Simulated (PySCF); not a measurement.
**C4H6BrN: electronic excitations**

What electronic excitations should C4H6BrN (`[H]/N=C\C/C=C\Br`) show?

Programs: PySCF 2.14.0, with density-fitted response routines of our own. Each step states its level of theory. These are calculated values for one molecule in the gas phase, unless marked as measured. Atoms are numbered from 0 throughout.

### Step 1. The molecule as given

12 atoms, charge 0, multiplicity 1; geometry from: GFN2-xTB.

Bonds of the start (Å): N0–C1 1.25, C1–C2 1.51, C2–C3 1.49, C3–C4 1.32, C4–Br5 1.90, N0–H6 1.02, C1–H7 1.09, C2–H8 1.09, C2–H9 1.09, C3–H10 1.08, C4–H11 1.08.

### Step 2. TDDFT and polarisability: wB97X-D/def2-SVPD

Job settings and geometry (Å):

```
{"job": {"kind": "uv", "xc": "wB97X-D", "basis": "def2-SVPD", "nstates": 8, "ntriplets": 3}, "charge": 0, "multiplicity": 1}
N     -2.506799     0.006016    -0.646416
C     -1.272974     0.193550    -0.682047
C     -0.322009     0.390757     0.477450
C      0.786738    -0.604065     0.397944
C      1.980349    -0.397268    -0.133613
Br     2.540291     1.263277    -0.858489
H     -2.924251    -0.017806     0.283884
H     -0.810998     0.224149    -1.664843
H     -0.862584     0.285680     1.421127
H      0.079499     1.405363     0.404517
H      0.569614    -1.595719     0.772842
H      2.744323    -1.154620    -0.195146
```

With the program's defaults for keys left out, this is: TDDFT wB97X-D/def2-SVPD, vertical, gas phase, core orbitals frozen in the response.

Started as:

```sh
$ OMP_NUM_THREADS=1 python probes_run.py task.json out
```

This one command runs all jobs of the session in turn.

Standard output:

```text
coarse grid: 48008 points
cycle   1  E = -2784.3761720893  dE = -2.290e-01  |g| = 4.361e-01  |ddm| = 5.597e+00
cycle   2  E = -2784.3737648003  dE =  2.407e-03  |g| = 5.069e-01  |ddm| = 2.131e+00
cycle   3  E = -2784.4286971726  dE = -5.493e-02  |g| = 4.863e-02  |ddm| = 1.145e+00
cycle   4  E = -2784.4293335945  dE = -6.364e-04  |g| = 2.296e-02  |ddm| = 1.464e-01
cycle   5  E = -2784.4294608771  dE = -1.273e-04  |g| = 1.091e-02  |ddm| = 6.625e-02
cycle   6  E = -2784.4294939856  dE = -3.311e-05  |g| = 2.101e-03  |ddm| = 2.843e-02
cycle   7  E = -2784.4294960083  dE = -2.023e-06  |g| = 7.462e-04  |ddm| = 9.848e-03
final grid: 101136 points
cycle   8  E = -2784.4292553055  dE = -1.759e-06  |g| = 7.861e-04  |ddm| = 1.388e-02
cycle   9  E = -2784.4292553665  dE = -6.106e-08  |g| = 6.806e-04  |ddm| = 2.844e-03
cycle  10  E = -2784.4292554536  dE = -8.711e-08  |g| = 1.066e-04  |ddm| = 1.136e-03
cycle  11  E = -2784.4292554574  dE = -3.762e-09  |g| = 6.215e-05  |ddm| = 3.868e-04
cycle  12  E = -2784.4292554586  dE = -1.181e-09  |g| = 1.106e-05  |ddm| = 2.125e-04
cycle  13  E = -2784.4292554587  dE = -7.003e-11  |g| = 7.102e-06  |ddm| = 5.317e-05
converged SCF energy = -2784.4292554587

Static polarisability (au): isotropic 78.333, principal 59.679 68.377 106.945

Singlet excitations
state   eV       nm        f      main configurations
  1   5.1593    240.3   0.01494   H->L 0.43, H-1->L 0.18, H->L+2 0.18
  2   5.9370    208.8   0.00165   H->L+1 0.56, H-1->L+1 0.24
  3   6.4229    193.0   0.29336   H->L 0.47, H-1->L 0.28, H->L+2 0.10
  4   6.7841    182.8   0.00596   H-2->L+1 0.62, H-2->L 0.20
  5   6.8656    180.6   0.01693   H-2->L 0.63, H-2->L+1 0.22
  6   7.1015    174.6   0.00474   H-1->L 0.37, H->L+2 0.33
  7   7.2802    170.3   0.01603   H->L+3 0.51, H->L+2 0.20, H-1->L+2 0.09
  8   7.5963    163.2   0.00542   H-1->L+3 0.22, H->L+4 0.18, H->L+3 0.12

Triplet excitations (Tamm-Dancoff, eV): 4.2043 4.5314 5.4230
```

It took 42 s on 1 thread of Intel Xeon, shared host; peak memory 0.78 GiB.

The orbitals next to the gap, with their largest atomic shares:

| orbital | eV | atoms |
| --- | --- | --- |
| HOMO−3 | -11.23 | N0 41 %, C1 27 %, C2 8 % |
| HOMO−2 | -10.38 | Br5 77 %, C4 9 % |
| HOMO−1 | -9.79 | N0 36 %, Br5 24 %, C3 11 % |
| HOMO | -9.09 | N0 26 %, Br5 22 %, C4 15 % |
| LUMO | 1.00 | C4 23 %, C3 21 %, C1 14 % |
| LUMO+1 | 1.48 | Br5 65 %, C4 19 %, C3 4 % |
| LUMO+2 | 2.10 | C1 22 %, N0 20 %, C3 16 % |

With each of the 8 states as a Gaussian band of 0.4 eV half-width at 1/e, the absorption peaks at 240 nm (ε 610), 193 nm (ε 12,000) L/(mol cm). Beyond the last state computed it falls off for lack of states. The curve at chosen wavelengths:

(nm, ε (L/mol/cm)): (157, 190), (162, 534), (166, 898), (171, 1416), (175, 2163), (180, 4394), (184, 7441), (189, 11191), (193, 12220), (198, 10242), (203, 6460), (207, 3749), (212, 1601), (216, 768), (221, 395), (225, 367), (230, 459), (235, 563), (239, 605), (244, 583), (248, 516), (253, 398), (257, 300), (262, 193), (266, 128), (271, 72)

Leading natural transition orbitals of singlet state 3: the hole lies on Br5 53 %, C3 19 %, C4 14 %; the particle on C4 28 %, C3 25 %, Br5 9 %.

Leading natural transition orbitals of singlet state 1: the hole lies on N0 59 %, H6 11 %, C2 9 %; the particle on C1 36 %, N0 30 %, H7 9 %.

Further results of this job:

| property | computed |
| --- | --- |
| dipole moment (D) | 2.46 |
| polarisability (Å³) | 11.61 |
| HOMO–LUMO gap (eV) | 10.09 |
| −ε(HOMO) (eV) | 9.09 |

Orbitals, density, ELF and potential are computed afterwards from the orbital file.

Frontier orbitals at wB97X-D/def2-SVPD, with the share of their density that lies nearest to each atom:

| orbital | energy (eV) | lies on |
| --- | --- | --- |
| HOMO | -9.09 | N0 27 %, Br5 22 %, C4 13 % |
| LUMO | 1.00 | C4 22 %, C3 19 %, C1 14 % |

ELF in a plane through or near 5 of the atoms.

Ten even steps from '0' (0.00) to '9' (1.00):
```
0000000000000000000000000000
0000000000000000000000000000
0000000000000000000000000000
0000000000034200000000000000
0000000000599950000000000000
0000000000899970000000000000
0000156300699950000011000000
0000599942478620001256400000
0000699974743531233588610000
0000189921886535667678610000
0000014632774226218527510000
0000011466420016228768631000
0001456665300027856778630000
0013688767620038853356410000
0013688888740015521122100000
0001468888750000000000000000
0000135666530000000000000000
0000001233200000000000000000
0000000000000000000000000000
0000000000000000000000000000
```
The map spans 11.0 Å across and 8.6 Å up, centred on the molecule. Atoms in the plane (x, y in Å): N0 (2.5, -0.3), C1 (1.3, -0.5), C4 (-2.0, 0.1), H10 (-0.7, 1.7), H11 (-2.8, 0.6).

log10 of the density (e/Å³) in the same plane.

Ten even steps from ' ' (-4.0) to '@' (1.3):
```
                                                        
                                                        
                    ..........                          
                ..::::------::..                        
          ....::::--==++++==--::....                    
        ..::----====++**##**++--::::::::::::....        
      ..--====++++++**####**++==------======--::..      
    ..::--++********######****++====++++++++==--::..    
    ..::==++##############**************##**++==::..    
    ..::==++####%%%%######******########%%##**==--::    
    ..::--++**########********##%%%%%%%%@@##**==--::    
  ..::--==++****####**++++++**##%%@@%%%%%%##**==--::    
  ..::--==++**####****++==++++##########****++==::::    
  ..----++****######**++====++******++++++++==--::..    
  ..----==++**####****++==--==++++========----::..      
  ..::--==++++******++==--::::------::::::::..          
    ..::--====++++++==----::............                
      ..::----======--::::..                            
        ..::::::::::::..                                
            ........                                    
```
The map spans 11.0 Å across and 8.6 Å up, centred on the molecule. Atoms in the plane (x, y in Å): N0 (2.5, -0.3), C1 (1.3, -0.5), C4 (-2.0, 0.1), H10 (-0.7, 1.7), H11 (-2.8, 0.6).

On the surface of density 0.002 e/bohr³ the electrostatic potential runs from -1.85 V near N0 to 1.35 V near H6.

### Step 3. Results

| quantity | value |
| --- | --- |
| lowest singlet (wB97X-D/def2-SVPD) | 5.16 eV (240 nm), f = 0.015 |
| brightest of those computed | state 3, 6.42 eV, f = 0.293 |
| lowest triplet | 4.20 eV |
| surface potential | -1.85 V near N0 to 1.35 V near H6 |

What this shows: The first singlet state (HOMO→LUMO 0.43, HOMO−1→LUMO 0.18) lies at 5.16 eV and is weak; the strongest absorption computed is state 3 at 6.42 eV. The lowest triplet lies 0.96 eV below the lowest singlet (triplets in Tamm-Dancoff, singlets in full TDDFT).
